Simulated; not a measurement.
# Zn4SeS3: a closer look at a trial structure, part 3 of 3

Aim: for this structure of Zn4SeS3, repeat the electronic structure at other levels of theory.

DFT PBE, scalar-relativistic, plane waves, PAW. Earlier steps stand in the parts before.

## (6) The same geometry with LDA

input.yaml

```yaml
crystal:
  lattice:
    - [5.5155751, 0.0, 0.0]
    - [0.0, 5.5155751, 0.0]
    - [0.0, 0.0, 5.5155751]
  atoms:
    - { symbol: Zn, position: [0.743606, 0.743606, 0.743606] }
    - { symbol: Zn, position: [0.743606, 0.256394, 0.256394] }
    - { symbol: Zn, position: [0.256394, 0.743606, 0.256394] }
    - { symbol: Zn, position: [0.256394, 0.256394, 0.743606] }
    - { symbol: Se, position: [0.0, 0.0, 0.0] }
    - { symbol: S, position: [0.5, 0.5, 0.0] }
    - { symbol: S, position: [0.5, 0.0, 0.5] }
    - { symbol: S, position: [0.0, 0.5, 0.5] }
basis:
  ecutwfc: 420
kpoints:
  mp_grid: { grid: [6, 6, 6] }
  band_path:
    path:
      - [[0.0, 0.0, 0.0], [0.0, 0.5, 0.0], [0.5, 0.5, 0.0], [0.0, 0.0, 0.0], [0.5, 0.5, 0.5], [0.0, 0.5, 0.0]]
      - [[0.5, 0.5, 0.5], [0.5, 0.5, 0.0]]
    npoints: 14
hamiltonian:
  xc: lda
scf:
  occupations: { method: gaussian, width: 0.02 }
  n_extra_bands: 20
output:
  forces: true
  stress: true
  eigenvalues: true
  populations: true
  dos: { projected: true, de: 0.02, nscf_kmesh: { grid: [9, 9, 9] } }
  bader: true
  write_density: true
  write_potential: true
  elf: true
  volumetric_format: npy
```

Started as:

```console
$ dft run input.yaml --threads 4 --pin off --max-ram 8192MiB --backend cpu --events-out ev --progress --plain --runs-dir out
```

What it wrote:

```text
Warning: RAYON_NUM_THREADS=4 ignored (pool sized by the plan → 4); use --threads N
scf.n_extra_bands = 20 over 41 filled bands (N_el = 82.0): the run solves 61 bands
Engine: dft, aarch64-unknown-linux-gnu
Pseudopotentials: kind: paw
Pseudopotential: Zn, paw, valence charge 12, recommended cutoff 420 eV (normal), Zn.paw
Pseudopotential: Se, paw, valence charge 16, recommended cutoff 420 eV (normal), Se.paw
Pseudopotential: S, paw, valence charge 6, recommended cutoff 420 eV (normal), S.paw
Functional definition: SPW92
  exchange = slater_x
  correlation = pw_c
Crystal: 8 atoms, lattice volume = 167.792 Å³
Basis set: ecut = 420 eV, 3239 PW (Γ)
Bands: 61, of which v1, the nominal top of the filled ones, is band 41 counted from 1 (40 counted from 0)
Symmetry: 24 space group operations
Space group: P-43m (ITA 215), of the structure as read, at distance tolerance 5.5e-5 Å
k-points: 20 of 216 (time reversal used)
Non-local potential: Zn, projectors of the file, l = 0: 2, l = 1: 2, l = 2: 3, l = 3: 1
Non-local potential: Se, projectors of the file, l = 0: 2, l = 1: 2, l = 2: 3, l = 3: 1
Non-local potential: S, projectors of the file, l = 0: 2, l = 1: 2, l = 2: 2
PAW form: soft (Blöchl's): semilocal exchange-correlation on the pseudo side does not see the compensation charge
PAW frozen core: Zn, regenerated for the run's functional, and the local potential with it (the file was generated under x = pbe(κ = 0.804, μ = 0.2195149727645171), c = pbe(β = 0.06672455060314922))
PAW frozen core: Se, regenerated for the run's functional, and the local potential with it (the file was generated under x = pbe(κ = 0.804, μ = 0.2195149727645171), c = pbe(β = 0.06672455060314922))
PAW frozen core: S, regenerated for the run's functional, and the local potential with it (the file was generated under x = pbe(κ = 0.804, μ = 0.2195149727645171), c = pbe(β = 0.06672455060314922))
PAW one-centre angular grid: Zn, 590 points (default); XC on 64 Gauss nodes
PAW one-centre angular grid: Se, 590 points (default); XC on 64 Gauss nodes
PAW one-centre angular grid: S, 110 points (default); XC on 64 Gauss nodes
Initial density: superposition of atomic densities (neutral atoms: chi_scale 0, normalization atom), corrected by the library's trained network
Initial wavefunctions: pseudopotential atomic-orbital guess
Functional: x = slater, c = lda
SCF iter   1: F=—  HF=-20982.873932 eV  |F-HF|=—  |Δ(HF+E_count)|=         —  Δρ=6.85e-3  dr2=7.68e-2  ethr=1.77e-3  ⟨swp⟩=7.1  Hψ=5821  notcnv=0  defer=77
preconditioner: auto → Resta (q_TF=auto, 2.421 Å⁻¹)  ε∞=4.6  [insulator: Δε(μ)=1.422 eV  Ē_g=12.757 eV  σ=0.020 eV  W_gap=1.00  n_scr=32 (ndim 8)  ℏωp=24.3 eV  f_vac=0.055  D(μ)=0.00/eV (n_scr^D=0)  ε∞_Penn≈4.6]
SCF iter   2: F=—  HF=-20982.853699 eV  |F-HF|=—  |Δ(HF+E_count)|=   2.02e-2  Δρ=2.97e-3  dr2=1.63e-2  ethr=9.36e-5  ⟨swp⟩=3.0  Hψ=2188  notcnv=0  defer=282
SCF iter   3: F=—  HF=-20982.850403 eV  |F-HF|=—  |Δ(HF+E_count)|=   3.30e-3  Δρ=1.94e-3  dr2=3.28e-3  ethr=1.98e-5  ⟨swp⟩=2.0  Hψ=1694  notcnv=0  defer=282
SCF iter   4: F=—  HF=-20982.848837 eV  |F-HF|=—  |Δ(HF+E_count)|=   1.57e-3  Δρ=4.68e-4  dr2=2.87e-4  ethr=4.00e-6  ⟨swp⟩=2.0  Hψ=1663  notcnv=0  defer=282
SCF iter   5: F=—  HF=-20982.848814 eV  |F-HF|=—  |Δ(HF+E_count)|=   2.27e-5  Δρ=8.40e-5  dr2=1.80e-5  ethr=3.50e-7  ⟨swp⟩=2.4  Hψ=1758  notcnv=0  defer=282
SCF iter   6: F=—  HF=-20982.848816 eV  |F-HF|=—  |Δ(HF+E_count)|=   2.33e-6  Δρ=3.26e-5  dr2=1.85e-6  ethr=2.20e-8  ⟨swp⟩=2.0  Hψ=1758  notcnv=0  defer=282
SCF iter   7: F=—  HF=-20982.848816 eV  |F-HF|=—  |Δ(HF+E_count)|=   2.27e-7  Δρ=9.12e-6  dr2=2.20e-7  ethr=2.25e-9  ⟨swp⟩=2.0  Hψ=1758  notcnv=0  defer=282
SCF iter   8: F=-20982.848816 eV  HF=-20982.848816 eV  |F-HF|=1.01e-8  |Δ(HF+E_count)|=   1.34e-7  Δρ=3.51e-6  dr2=1.27e-8  ethr=1.22e-10  ⟨swp⟩=16.4  Hψ=10009  notcnv=0
SCF 1 converged in 8 iterations: F = -20982.848816 eV  dr2 = 1.27e-8
  Residual-converged pass: ⟨swp⟩=1.1  Hψ=1301  notcnv=0  max |occ|·‖R‖ = 7.0e-9 eV (tolerance 1.0e-8 eV)  dr2=1.27e-8  dr2_onsite=2.45e-9  max |Δocc| = 0.0e0
NSCF: frozen V_eff on 86 k-points
NSCF: frozen V_eff on 35 k-points
SCF converged after 8 iterations
Free energy (F): -20982.848816 eV
Harris-Foulkes:  -20982.848816 eV  (|F-HF|=1.01e-8)
Internal energy: -20982.848816 eV  (E = F + TS)
E sigma→0 (E₀):  -20982.848816 eV
Fermi energy:    6.218035 eV
--- Per-component energies (eV) ---
  E_band       = -420.981827
  E_kinetic    = 963.869958
  E_local      = -10874.923409  (includes V_loc(G=0)·N_el)
  E_nonlocal   = 1967.637296
  E_hartree    = 4747.203646
  E_xc         = -932.079863
  E_vxc        = -572.908879  (∫ρ·V_xc dr)
  E_paw        = -10560.634991  (= ΣΔE_a)
  E_vpaw       = -1399.065946  (= ΣTr[D̂ρ^β])
  E_aug_tail   = -0.001979  (compensation charges beyond the density's cutoff)
  E_ewald      = -6302.824994
  E_core_change = 8.905520  (= ΣΔE_core)
  E_smearing   = -0.000000  (= −TS)
  E_closure    = -0.000000  (closes the sum)
  Σ components = -20982.848816   (vs F -20982.848816, Δ=0.00e0)
--- Forces (eV/Å), atoms counted from 1 ---
  atom   1  Zn     0.01166770     0.01166770     0.01166770
  atom   2  Zn     0.01166770    -0.01166770    -0.01166770
  atom   3  Zn    -0.01166770     0.01166770    -0.01166770
  atom   4  Zn    -0.01166770    -0.01166770     0.01166770
  atom   5  Se     0.00000000     0.00000000    -0.00000000
  atom   6  S      0.00000000    -0.00000000     0.00000000
  atom   7  S      0.00000000     0.00000000    -0.00000000
  atom   8  S      0.00000000    -0.00000000    -0.00000000
  max |Σ_I F_I| component: 5.32e-17 eV/Å
--- Stress (GPa, compression-positive) ---
       -5.715234      -0.000000       0.000000
       -0.000000      -5.715234      -0.000000
        0.000000      -0.000000      -5.715234
  P = ⅓ Tr σ = -5.7152 GPa (-57.152 kbar)
--- Band table (eV; the first three rows and the last of 20) ---
  k-point 0: bands = ["-41.2363", "-41.2363", "-41.2363", "-41.2318", "-41.2318", "-7.5517", "-6.4251", "-6.3769", "-6.3769", "-0.9934", "-0.9934", "-0.9934", "-0.9678", "-0.9678", "-0.9678", "-0.6999", "-0.6999", "-0.6999", "-0.6798", "-0.6798", "-0.6798", "-0.5638", "-0.5638", "-0.5002", "-0.5002", "-0.5002", "-0.3927", "-0.3441", "-0.3441", "0.8400", "0.8400", "0.8400", "3.2095", "3.2095", "3.2095", "3.3894", "3.3894", "3.3894", "5.4765", "5.4765", "5.4765", "6.9593", "8.3856", "8.7128", "8.7128", "9.1857", "9.1857", "9.1857", "11.5756", "11.5756", "11.5756", "15.7554", "15.7554", "15.7554", "16.2933", "16.6100", "16.6100", "16.6100", "16.9184", "16.9184", "17.2151"]
  k-point 1: bands = ["-41.2363", "-41.2363", "-41.2363", "-41.2318", "-41.2318", "-7.4857", "-6.4915", "-6.4008", "-6.3756", "-0.9989", "-0.9752", "-0.9745", "-0.9745", "-0.9434", "-0.9434", "-0.7188", "-0.7179", "-0.7179", "-0.6960", "-0.6791", "-0.6791", "-0.5704", "-0.5597", "-0.5100", "-0.5100", "-0.5043", "-0.4606", "-0.3289", "-0.3069", "0.8478", "0.8478", "1.1513", "3.0875", "3.1298", "3.1298", "3.2344", "3.4430", "3.4430", "4.8011", "5.2873", "5.2873", "7.6764", "8.6661", "8.9941", "9.0982", "9.3229", "9.5515", "9.5515", "11.2007", "11.8619", "11.8619", "15.1524", "15.1679", "15.1679", "15.6517", "15.8260", "16.1482", "16.1482", "16.3021", "16.9250", "17.0055"]
  k-point 2: bands = ["-41.2363", "-41.2363", "-41.2363", "-41.2318", "-41.2318", "-7.2989", "-6.7246", "-6.4024", "-6.3729", "-1.0113", "-0.9940", "-0.9288", "-0.9288", "-0.8893", "-0.8893", "-0.7785", "-0.7785", "-0.7481", "-0.7221", "-0.6515", "-0.6515", "-0.5902", "-0.5617", "-0.5486", "-0.5420", "-0.5420", "-0.5153", "-0.2495", "-0.2361", "0.8662", "0.8662", "1.8502", "2.8608", "2.8799", "2.8799", "2.9519", "3.7456", "3.7456", "3.7813", "4.8327", "4.8327", "8.7370", "9.1269", "9.5090", "10.0781", "10.1121", "10.4365", "10.4365", "10.4495", "12.6162", "12.6162", "13.8090", "13.9509", "14.0365", "14.0365", "14.5153", "14.6910", "14.9405", "14.9405", "17.1780", "17.1780"]
  k-point 19: bands = ["-41.2363", "-41.2363", "-41.2363", "-41.2318", "-41.2318", "-6.7472", "-6.6635", "-6.6635", "-6.6635", "-0.9147", "-0.9147", "-0.8885", "-0.8885", "-0.8885", "-0.8631", "-0.8631", "-0.8631", "-0.5398", "-0.5398", "-0.5398", "-0.5378", "-0.5378", "-0.5378", "-0.5355", "-0.5355", "-0.4156", "-0.3646", "-0.3646", "-0.3646", "0.0659", "0.3205", "0.3205", "0.3205", "4.3814", "4.3814", "4.4955", "4.4955", "4.4955", "4.8877", "4.8877", "4.8877", "8.2420", "8.2420", "8.2420", "8.4716", "11.9974", "11.9974", "11.9974", "12.0655", "12.0655", "12.0655", "12.3341", "12.3341", "13.3444", "14.1037", "14.1037", "14.1037", "16.6171", "16.9165", "16.9165", "16.9165"]
--- Löwdin populations: 8 sites ---
  site symbol       q [e]
     0     Zn     10.7602
     1     Zn     10.7602
     2     Zn     10.7602
     3     Zn     10.7602
     4     Se     17.0275
     5      S      7.0386
     6      S      7.0386
     7      S      7.0386
  spilling = 0.009950 (of n_electrons = 82.000000)
--- Bader charges: 8 sites ---
  site symbol  charge [e]  shift [e]
     0     Zn      0.7824     0.0013
     1     Zn      0.7824     0.0013
     2     Zn      0.7824     0.0013
     3     Zn      0.7824     0.0013
     4     Se     -0.6836     0.0001
     5      S     -0.8154     0.0017
     6      S     -0.8154     0.0017
     7      S     -0.8154     0.0017
  estimated error of the sums over rays = 2.9e-4 e
```

Wall time 51 s (4 threads of Arm Neoverse V2, shared host); peak memory 0.87 GiB.

Per atom:

```
atom  Löwdin electrons  Bader charge (e)  Bader volume (Å³)
 Zn1             10.76             +0.78               14.8
 Zn2             10.76             +0.78               14.8
 Zn3             10.76             +0.78               14.8
 Zn4             10.76             +0.78               14.8
 Se5             17.03             -0.68               29.4
  S6              7.04             -0.82               26.4
  S7              7.04             -0.82               26.4
  S8              7.04             -0.82               26.4
```

The Löwdin counts miss 0.82 of the 82 electrons, which the atomic orbitals do not span, so they are no charges.

From bands.tsv, the levels nearest the gap at the path's corners, in eV from the valence-band top:

```tsv
point	band 38	band 39	band 40	band 41	band 42	band 43	band 44	band 45
Γ	-2.09	0.00	0.00	0.00	1.48	2.91	3.24	3.24
X	-1.39	-1.39	-1.05	-1.05	3.93	4.02	4.22	4.33
M	-1.14	-1.01	-0.73	-0.73	4.28	4.28	4.47	4.50
Γ	-2.09	0.00	0.00	0.00	1.48	2.91	3.24	3.24
R	-0.98	-0.59	-0.59	-0.59	2.77	2.77	2.77	3.00
X	-1.39	-1.39	-1.05	-1.05	3.93	4.02	4.22	4.33
R	-0.98	-0.59	-0.59	-0.59	2.77	2.77	2.77	3.00
M	-1.14	-1.01	-0.73	-0.73	4.28	4.28	4.47	4.50
```

Highest filled and lowest empty level along the path:

```
distance (1/Å)  highest filled (eV)  lowest empty (eV)
          0.00                 0.00               1.48
          0.16                -0.14               2.05
          0.33                -0.50               2.97
          0.49                -0.93               3.73
          0.65                -1.02               3.97
          0.81                -0.84               4.17
          0.98                -0.70               4.29
          1.14                -0.73               4.28
          1.37                -0.42               3.83
          1.60                -0.14               2.90
          1.83                -0.01               1.79
          2.09                -0.05               1.91
          2.37                -0.35               2.88
          2.65                -0.63               2.90
          2.93                -0.59               2.77
          3.16                -0.69               3.10
          3.39                -0.89               3.68
          3.62                -1.03               3.94
          3.78                -0.59               2.79
          3.94                -0.67               3.20
          4.10                -0.71               3.85
          4.27                -0.73               4.26
```

States per cell in windows of 1 eV, from dos.tsv and pdos.tsv (zero at the valence-band top):

```csv
from,to,total,Zn 4s,Zn 3d,Se 4p,S 3p
-6,-5,6.91,0.14,6.38,0.06,0.19
-5,-4,5.17,1.33,0.62,0.69,2.30
-4,-3,2.00,0.30,0.29,0.21,1.01
-3,-2,5.88,0.19,0.44,1.02,3.91
-2,-1,7.10,0.10,0.48,1.38,4.80
-1,0,3.67,0.02,0.26,1.42,1.84
0,1,0.00,0.00,0.00,0.00,0.00
1,2,0.01,0.01,0.00,0.00,0.00
2,3,0.34,0.18,0.00,0.02,0.05
3,4,3.78,1.37,0.01,0.16,0.52
4,5,5.13,1.61,0.02,0.26,0.75
5,6,4.91,0.71,0.01,0.15,0.42
6,7,5.16,0.18,0.01,0.07,0.16
```

Below -6 eV lie 51 or so more states.

Density in a lattice plane of the grid's cell (edges 5.52 and 5.52 Å, at 0.000 of the third edge), which holds Se and S.

Values in e/Å³, 12 rows by 12 columns:
```
 8.95  2.61  0.52  0.16  0.06  0.03  0.02  0.03  0.06  0.16  0.52  2.61
 0.73  0.52  0.27  0.12  0.07  0.05  0.05  0.05  0.07  0.12  0.27  0.52
 0.19  0.16  0.12  0.10  0.11  0.14  0.16  0.14  0.11  0.10  0.12  0.16
 0.06  0.06  0.07  0.11  0.24  0.49  0.64  0.49  0.24  0.11  0.07  0.06
 0.02  0.03  0.05  0.14  0.49  1.05  1.00  1.05  0.49  0.14  0.05  0.03
 0.01  0.02  0.05  0.16  0.64  1.00 -0.04  1.00  0.64  0.16  0.05  0.02
 0.02  0.03  0.05  0.14  0.49  1.05  1.00  1.05  0.49  0.14  0.05  0.03
 0.06  0.06  0.07  0.11  0.24  0.49  0.64  0.49  0.24  0.11  0.07  0.06
 0.19  0.16  0.12  0.10  0.11  0.14  0.16  0.14  0.11  0.10  0.12  0.16
 0.73  0.52  0.27  0.12  0.07  0.05  0.05  0.05  0.07  0.12  0.27  0.52
 8.95  2.61  0.52  0.16  0.06  0.03  0.02  0.03  0.06  0.16  0.52  2.61
45.28  8.95  0.73  0.19  0.06  0.02  0.01  0.02  0.06  0.19  0.73  8.95
```
Columns run along the first of these edges and rows up along the second, over one cell in 12 and 12 even steps from the bottom left corner. Atoms in the plane (fractional): Se at (0.00, 0.00), S at (0.50, 0.50).

ELF in the same plane.

Ten even steps from '0' (0.01) to '9' (0.84):
```
247998631000000013689974
789987521000000012578998
999875321000000012357899
888753211122222111235788
665432112345654321123456
332211124688888642111223
111011257999999975211011
000012479998889997421000
000012589973137998521000
000013689960006998631000
000012589973137998521000
000012479998889997421000
111011257999999975211011
332211124688888642111223
665432112345654321123456
888753211122222111235788
999875321000000012357899
789987521000000012578998
247998631000000013689974
025898641000000014689852
```
Columns run along the first of these edges and rows up along the second, over one cell in 24 and 20 even steps from the bottom left corner. Atoms in the plane (fractional): Se at (0.00, 0.00), S at (0.50, 0.50).

Both are smooth fields of the valence electrons: close to the nuclei they are not physical.

Outside the cores ELF peaks at 0.90 on the S–Zn line, 0.8 Å from S; 0.82 on the Se–Zn line, 0.9 Å from Se.

## (7) The same system, input altered

input.yaml

```yaml
crystal:
  lattice:
    - [10.42292622, 0.0, 0.0]
    - [0.0, 10.42292622, 0.0]
    - [0.0, 0.0, 10.42292622]
  atoms:
    - { symbol: Zn, position: [0.743606, 0.743606, 0.743606] }
    - { symbol: Zn, position: [0.743606, 0.256394, 0.256394] }
    - { symbol: Zn, position: [0.256394, 0.743606, 0.256394] }
    - { symbol: Zn, position: [0.256394, 0.256394, 0.743606] }
    - { symbol: Se, position: [0.0, 0.0, 0.0] }
    - { symbol: S, position: [0.5, 0.5, 0.0] }
    - { symbol: S, position: [0.5, 0.0, 0.5] }
    - { symbol: S, position: [0.0, 0.5, 0.5] }
basis:
  ecutwfc: 420
kpoints:
  mp_grid: { grid: [6, 6, 6] }
hamiltonian:
  xc: lda
scf:
  occupations: { method: gaussian, width: 0.02 }
  max_iter: 50
output:
  forces: true
  eigenvalues: true
  stress: true
```

Started as:

```console
$ dft run input.yaml --threads 4 --pin off --max-ram 8192MiB --backend cpu --events-out ev --progress --plain --runs-dir out
```

What it wrote, cut to the lines that bear on the results:

```text
Warning: RAYON_NUM_THREADS=4 ignored (pool sized by the plan → 4); use --threads N
[...]
[... 5 set-up lines as earlier in the session ...]
[...]
Crystal: 8 atoms, lattice volume = 1132.320 Å³
[...]
  atom   5  Se     0.00000000    -0.00000000     0.00000000
  atom   6  S      0.00000000    -0.00000000     0.00000000
  atom   7  S      0.00000000     0.00000000    -0.00000000
  atom   8  S      0.00000000    -0.00000000     0.00000000
[...]
--- Stress (GPa, compression-positive) ---
       -0.710017       0.000000       0.000000
        0.000000      -0.710017      -0.000000
        0.000000      -0.000000      -0.710017
  P = ⅓ Tr σ = -0.7100 GPa (-7.100 kbar)
--- Band table (eV; the first three rows and the last of 20) ---
[...]
```

Wall time 36 s (4 threads of Arm Neoverse V2, shared host); peak memory 1.8 GiB.

## (8) Can this result be trusted?

The run converged and reported no error. Convergence says nothing about whether the input makes sense.

A unit slip: numbers in bohr are taken as ångström. The shortest distance in the input is 4.48 Å, between atoms 1 (Zn) and 6 (S).

Fix: divide the lengths by 1.8897.

| run | ending | energy change | pressure (GPa) | gap (eV) | force (eV/Å) | cycles | time |
| --- | --- | --- | --- | --- | --- | --- | --- |
| step 6 | converged | 0 | -5.7 | 1.48 | 0.02 | 8 | 51 s |
| altered | converged | +3.68 eV/atom | -0.7 | 0.00 | 0.00 | 19 | 36 s |

Changing the structure moves the energy by +3.68 eV/atom, and the pressure goes from -5.7 to -0.7 GPa and the gap on the mesh closes (it was 1.48 eV).

## (9) The levels side by side

```
 level  gap (eV)  pressure (GPa)  CPU time  against the first
   PBE      1.73             0.0   3.1 min                × 1
r2SCAN      2.27            -2.2     5 min              × 1.6
   LDA      1.48            -5.7   3.4 min              × 1.1
```

All at the geometry relaxed with the first.

## (10) Outcome

This closing draws on all 3 parts.

| quantity | value |
| --- | --- |
| gap (r2SCAN) | 2.27 eV, direct on the path |
| Bader charges (r2SCAN) | Zn +0.94, Se -0.84, S -0.97 e |
| gap over the zone (r2SCAN) | 2.27 eV, direct |
| valence top, conduction bottom (fractional k) (r2SCAN) | (0.000, 0.000, 0.000), (0.000, 0.000, 0.000) |
| hole masses (r2SCAN) | 0.14 to 3.45 m0 along the directions sampled |
| electron masses (r2SCAN) | 0.17 to 0.17 m0 along the directions sampled |
| gap (LDA) | 1.48 eV, direct on the path |
| Bader charges (LDA) | Zn +0.78, Se -0.68, S -0.82 e |

What this shows: The gap runs from 1.48 eV with LDA to 2.27 eV with r2SCAN. At this fixed cell LDA gives -5.7 GPa, so it would relax to a smaller volume.
